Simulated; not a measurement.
**SrRhN2: from a guess to a relaxed structure**

Aim: relax a trial structure of SrRhN2 and see where it ends.

Computed with an electronic-structure code (DFT PBE, scalar-relativistic, plane waves, PAW, unless a step's input says otherwise).

## 1. The system as given

Symmetry: P4/mmm, No. 123, tetragonal system. The conventional cell has a = 3.434 Å, b = 3.434 Å, c = 17.000 Å, α = 90.00°, β = 90.00°, γ = 90.00°. Sr (site symmetry 4/mmm) has 4 Rh at 2.43 Å as nearest neighbours. Rh (site symmetry 4/mmm) is surrounded by 2 N at 1.45 Å. N (site symmetry 4mm) is surrounded by 1 Rh at 1.45 Å.

As a file:

```
CELL_PARAMETERS angstrom
3.43384 0.00000 0.00000
0.00000 3.43384 0.00000
0.00000 0.00000 17.00000
ATOMIC_POSITIONS crystal
Sr 0.50000 0.50000 0.50000
Rh 0.00000 0.00000 0.50000
N 0.00000 0.00000 0.58514
N 0.00000 0.00000 0.41486
```

Recipe of the guess: random sheet by layer group and Wyckoff sites. The dimensions are guesses.

Only a and b are periodic; c spans vacuum, so the box's volume, pressure and space group aren't properties of the sheet.

## 2. Probe: one point on a coarse mesh

input.yaml

```yaml
crystal:
  lattice:
    - [3.433843, 0.0, 0.0]
    - [0.0, 3.433843, 0.0]
    - [0.0, 0.0, 17.0]
  atoms:
    - { symbol: Sr, position: [0.5, 0.5, 0.5] }
    - { symbol: Rh, position: [0.0, 0.0, 0.5], spin: 1.0 }
    - { symbol: "N", position: [0.0, 0.0, 0.585144] }
    - { symbol: "N", position: [0.0, 0.0, 0.414856] }
  periodic: [true, true, false]
basis:
  ecutwfc: 420
kpoints:
  mp_grid: { grid: [6, 6, 1] }
hamiltonian:
  xc: pbe
scf:
  occupations: { method: gaussian, width: 0.1 }
  lower_state_search: "off"
output:
  forces: true
  stress: true
  eigenvalues: true
  populations: true
magnetization:
  spin_polarized: true
```

On the command line:

```
$ dft run input.yaml --threads 1 --pin off --max-ram 2560MiB --backend cpu --events-out ev --progress --plain --runs-dir out
```

What it wrote (excerpt; [...] marks lines left out):

```text
Warning: crystal.periodic: the lattice vector that does not repeat stood 0.000° off the slab's normal, 17.000 Å along it as the deck builds it. The run solves the slab on a vector along the normal, 29.590 Å long, with every atom where it was (on the deck's vector they left 14.11 Å outside [...]
Warning: RAYON_NUM_THREADS=1 ignored (pool sized by the plan → 1); use --threads N
[...]
Pseudopotentials: kind: paw
Pseudopotential: Sr, paw, valence charge 10, recommended cutoff 420 eV (normal), Sr.paw
Pseudopotential: Rh, paw, valence charge 17, recommended cutoff 420 eV (normal), Rh.paw
Pseudopotential: N, paw, valence charge 5, recommended cutoff 420 eV (normal), N.paw
Functional definition: PBE
[...]
Crystal: 4 atoms, lattice volume = 348.901 Å³
[...]
Free energy (F): -10699.328747 eV
[...]
E sigma→0 (E₀):  -10699.322754 eV
Entropy (-TS):   -0.011986 eV (-2.997 meV/atom)
Fermi energy:    -4.926519 eV
[...]
--- Forces (eV/Å), atoms counted from 1 ---
  atom   1  Sr     0.00000000     0.00000000     0.00000000
  atom   2  Rh    -0.00000000     0.00000000     0.00000000
  atom   3  N      0.00000000     0.00000000    28.61634624
  atom   4  N      0.00000000     0.00000000   -28.61634624
[...]
--- 2D stress c σ (N/m, compression-positive) ---
       39.340036       0.000000       0.000000
        0.000000      39.340036       0.000000
        0.000000       0.000000       0.000000
  P = ½ c Tr σ = 39.3400 N/m
--- Band table (eV; the first three rows and the last of 20) ---
[... band rows left out ...]
[...]
--- Löwdin populations: 4 sites ---
  site symbol       q [e]    m [muB]
     0     Sr      8.2218     0.0009
     1     Rh     16.9292     0.0716
     2      N      5.6412     0.4046
     3      N      5.6412     0.4046
  spilling = 0.015312 (of n_electrons = 37.000000)
```

Wall time 54 s (1 thread of Intel Xeon at 2.50GHz (Skylake/Cascade Lake), shared host); peak memory 0.61 GiB.

Per atom:

| atom | moment in the atom's sphere (μB) | Löwdin electrons |
| --- | --- | --- |
| Sr1 | 0.02 | 8.22 |
| Rh2 | 0.04 | 16.93 |
| N3 | 0.23 | 5.64 |
| N4 | 0.23 | 5.64 |

The Löwdin counts miss 0.57 of the 37 electrons, which the atomic orbitals do not span, so they are no charges.

The probe gives largest force 28.62 eV/Å, gap on this mesh none (metal). A guess like this is first relaxed loosely on the coarse mesh.

(Part 1 of 4 ends here.)
